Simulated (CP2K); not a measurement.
# InIClF (SMILES [F][In]([Cl])[I]): PM6

Aim: the vertical ionisation energy of InIClF at PM6, from 2 runs. 

Program for the calculation: CP2K 2026.2.

5 further runs of the same task are left out: 3 that didn't finish, 2 set aside as unsound or not needed.

### Step 1. The structure to begin with

InIClF has 4 atoms, charge 0, and is taken as a singlet. As SMILES, `[F][In]([Cl])[I]`. Geometry: a GFN2-xTB relaxation, a rough one for these elements and not checked as a minimum.

Bond lengths: F1–In2 1.972 Å, In2–Cl3 2.282 Å, In2–I4 2.685 Å. Angles: F1–In2–Cl3 117.1°, F1–In2–I4 114.0°, Cl3–In2–I4 128.8°.

### Step 2. Energy and gradient at PM6

The input, mol.inp:

```
&GLOBAL
 PROJECT mol
 RUN_TYPE ENERGY_FORCE
 PRINT_LEVEL MEDIUM
&END GLOBAL

&FORCE_EVAL
 METHOD QS
 &DFT
  CHARGE 0
  MULTIPLICITY 1
  ! Quickstep
  &QS
   METHOD PM6
   EPS_DEFAULT 1.0E-10
   &SE
    &COULOMB
     CUTOFF [angstrom] 50
     RC_RANGE [angstrom] 0
    &END COULOMB
    &EXCHANGE
     CUTOFF [angstrom] 50
     RC_RANGE [angstrom] 0
    &END EXCHANGE
   &END SE
  &END QS
  ! cluster boundary conditions
  &POISSON
   PERIODIC NONE
   POISSON_SOLVER ANALYTIC
  &END POISSON
  &SCF
   SCF_GUESS ATOMIC
   EPS_SCF 1.0E-06
   MAX_SCF 80
   ADDED_MOS 8
   &DIAGONALIZATION
    ALGORITHM STANDARD
   &END DIAGONALIZATION
   &MIXING
    METHOD DIRECT_P_MIXING
    ALPHA 0.4
   &END MIXING
  &END SCF
  &PRINT
   &MOMENTS
    PERIODIC F
    REFERENCE COM
    MAX_MOMENT 1
   &END MOMENTS
   &MO ON
    ENERGIES T
    OCCUPATION_NUMBERS T
    NDIGITS 6
    &EACH
     QS_SCF 0
    &END EACH
    ADD_LAST NUMERIC
   &END MO
   &HIRSHFELD OFF
   &END HIRSHFELD
  &END PRINT
 &END DFT
 &SUBSYS
  ! vacuum box
  &CELL
   ABC [angstrom] 15 15.3 15.1
   PERIODIC NONE
  &END CELL
  &COORD
   F      0.556270     1.309940     1.426330
   In     0.080240    -0.038570     0.069060
   Cl     1.184810    -2.034090     0.152940
   I     -1.821330     0.762730    -1.648330
  &END COORD
  &TOPOLOGY
   &CENTER_COORDINATES
   &END CENTER_COORDINATES
  &END TOPOLOGY
 &END SUBSYS
 &PRINT
  &FORCES ON
  &END FORCES
 &END PRINT
&END FORCE_EVAL
```

The run is started by

```console
OMP_NUM_THREADS=1 cp2k.psmp mol.inp > mol.out
```

Output:

```text
CP2K| version string:                                       CP2K version 2026.2
[...]
 GLOBAL| Method name                                                        CP2K
[...]
 GLOBAL| Run type                                                   ENERGY_FORCE
[...]
                             - Atoms:                                          4
[...]
                             - Spherical basis functions:                     26
[...]
 Number of electrons:                                                         24
[...]
     1 P_Mix/Diag. 0.40E+00    0.0     0.63818914       -35.9892337055 -3.60E+01
[...]
    21 DIIS/Diag.  0.11E-06    0.0     0.00000016       -37.9059508060 -1.37E-12
  *** SCF run converged in    21 steps ***
  Core-core repulsion energy [eV]:                            841.97459658901892
  Core Hamiltonian energy [eV]:                             -1705.64310549790980
  Two-electron integral energy [eV]:                         -335.60973783997855
  Electronic energy [eV]:                                   -1873.44797441789888
  Total energy [eV]:                                        -1031.47337782888007
  Atomic reference energy [eV]:                              1027.50006275329906
  Heat of formation [kcal/mol]:                               -91.62682961121962
[...]
 SE_DIPOLE| Moment [Debye]          0.38482378       0.70522376       0.87004694
 SE_DIPOLE| Derivative [a.u.]       0.00000000       0.00000000       0.00000000
 ENERGY| Total FORCE_EVAL ( QS ) energy [hartree]            -37.905950805966071
 FORCES| Atomic forces [hartree/bohr]
 FORCES|   Atom     x               y               z               |f|
 FORCES|      1  2.73983435E-04 -4.14630916E-03 -2.17566258E-03   4.69046418E-03
 FORCES|      2 -1.79291312E-02  2.67441746E-02 -4.69699742E-03   3.25386909E-02
 FORCES|      3  9.44285055E-03 -1.75943167E-02  3.87472771E-04   1.99719189E-02
 FORCES|      4  8.21229720E-03 -5.00354873E-03  6.48518723E-03   1.15989214E-02
 FORCES| Sum     1.38777878E-16  0.00000000E+00  3.33066907E-16
 FORCES| Total atomic force                                       3.60822483E-16
[...]
```

It took 1 s on 1 thread of Intel Xeon Platinum 8488C (Sapphire Rapids), shared host; peak memory 0.18 GiB.

### Step 3. The doublet cation at the same level

The input, job.inp:

```
&FORCE_EVAL
    METHOD Quickstep
    &DFT
        CHARGE 1
        MULTIPLICITY 2
        SPIN_POLARIZED T
        &QS
            METHOD PM6
            EPS_DEFAULT 1.0E-10
            &SE
                &COULOMB
                    CUTOFF [angstrom] 50
                    RC_RANGE [angstrom] 0
                &END COULOMB
                &EXCHANGE
                    CUTOFF [angstrom] 50
                    RC_RANGE [angstrom] 0
                &END EXCHANGE
            &END SE
        &END QS
        &POISSON
            PERIODIC NONE
            POISSON_SOLVER ANALYTIC
        &END POISSON
        &SCF
            SCF_GUESS ATOMIC
            EPS_SCF 1.0E-06
            MAX_SCF 30
            &OT
                MINIMIZER DIIS
                PRECONDITIONER FULL_ALL
            &END OT
            &OUTER_SCF
                EPS_SCF 1.0E-06
                MAX_SCF 10
            &END OUTER_SCF
        &END SCF
        &PRINT
            &MOMENTS
                PERIODIC F
                REFERENCE COM
                MAX_MOMENT 1
            &END MOMENTS
            &MO_CUBES
                NLUMO 3
                NHOMO -1
                WRITE_CUBE F
            &END MO_CUBES
            &HIRSHFELD OFF
            &END HIRSHFELD
        &END PRINT
    &END DFT
    &SUBSYS
        &CELL
            ABC 15 15.3 15.1
            PERIODIC NONE
        &END CELL
        &COORD
            F      0.556270     1.309940     1.426330
            In     0.080240    -0.038570     0.069060
            Cl     1.184810    -2.034090     0.152940
            I     -1.821330     0.762730    -1.648330
        &END COORD
        &TOPOLOGY
            &CENTER_COORDINATES
            &END CENTER_COORDINATES
        &END TOPOLOGY
    &END SUBSYS
    &PRINT
        &FORCES ON
        &END FORCES
    &END PRINT
&END FORCE_EVAL
&GLOBAL
    PROJECT_NAME job
    RUN_TYPE ENERGY_FORCE
    PRINT_LEVEL MEDIUM
&END GLOBAL
```

The run is started by

```console
OMP_NUM_THREADS=1 cp2k.psmp -i job.inp > job.out 2>&1
```

Output:

```text
CP2K| version string:                                       CP2K version 2026.2
[...]
 GLOBAL| Method name                                                        CP2K
[...]
 GLOBAL| Run type                                                   ENERGY_FORCE
[...]
                             - Atoms:                                          4
[...]
                             - Spherical basis functions:                     26
[...]
 Number of electrons:                                                         12
[...]
     1 OT DIIS     0.15E+00    0.0     0.12319404       -35.6960704463 -3.57E+01
[...]
    24 OT DIIS     0.15E+00    0.0     0.00000048       -37.5434156905 -6.39E-09
  *** SCF run converged in    24 steps ***
  Core-core repulsion energy [eV]:                            841.97459658901892
  Core Hamiltonian energy [eV]:                             -1644.67253939066472
  Two-electron integral energy [eV]:                         -437.82070567730784
  Electronic energy [eV]:                                   -1863.58289222931853
  Total energy [eV]:                                        -1021.60829564029973
  Atomic reference energy [eV]:                              1027.50006275329906
  Heat of formation [kcal/mol]:                               135.86738808847915
[...]
 SE_DIPOLE| Moment [Debye]          2.83907847      -0.43862430       3.02097817
 SE_DIPOLE| Derivative [a.u.]       0.00000000       0.00000000       0.00000000
 *** WARNING in qs_scf_post_se.F:140 :: Printing of MO cube files not ***
 *** implemented for Semi-Empirical method.                           ***
 ENERGY| Total FORCE_EVAL ( QS ) energy [hartree]            -37.543415690735188
 FORCES| Atomic forces [hartree/bohr]
 FORCES|   Atom     x               y               z               |f|
 FORCES|      1 -5.57029600E-03 -1.39907663E-04 -6.53395332E-03   8.58721827E-03
 FORCES|      2  1.37035426E-02  6.34200672E-03  1.96470421E-02   2.47793138E-02
 FORCES|      3  1.37287159E-03 -9.84532866E-03 -4.30656916E-03   1.08333656E-02
 FORCES|      4 -9.50611819E-03  3.64322961E-03 -8.80651957E-03   1.34608392E-02
 FORCES| Sum    -2.77555756E-17  9.71445147E-17  5.55111512E-17
 FORCES| Total atomic force                                       1.15277563E-16
[...]
```

Wall time 2 s (1 thread of Intel Xeon Platinum 8488C (Sapphire Rapids), shared host); peak memory 0.19 GiB.

### Step 4. Results

Level: PM6.

| quantity | value |
| --- | --- |
| singlet InIClF: total energy | -37.90595 Eh |
| singlet InIClF: dipole moment | 1.18 D |
| singlet InIClF: HOMO energy | -10.54 eV |
| singlet InIClF: LUMO energy | -2.72 eV |
| singlet InIClF: HOMO–LUMO gap | 7.81 eV |
| singlet InIClF: heat of formation at this unrelaxed shape | -91.6 kcal/mol |
| singlet InIClF: largest force on an atom | 1.673 eV/Å |
| doublet cation: total energy | -37.54342 Eh |
| doublet cation: heat of formation at this unrelaxed shape | 135.9 kcal/mol |
| doublet cation: largest force on an atom | 1.274 eV/Å |
| vertical ionisation energy (to the doublet cation) | 9.865 eV |

In words: Removing an electron at fixed nuclei costs 9.87 eV (227 kcal/mol). The largest force (singlet InIClF) is 1.67 eV/Å: the shape isn't a stationary point for this species at this level.
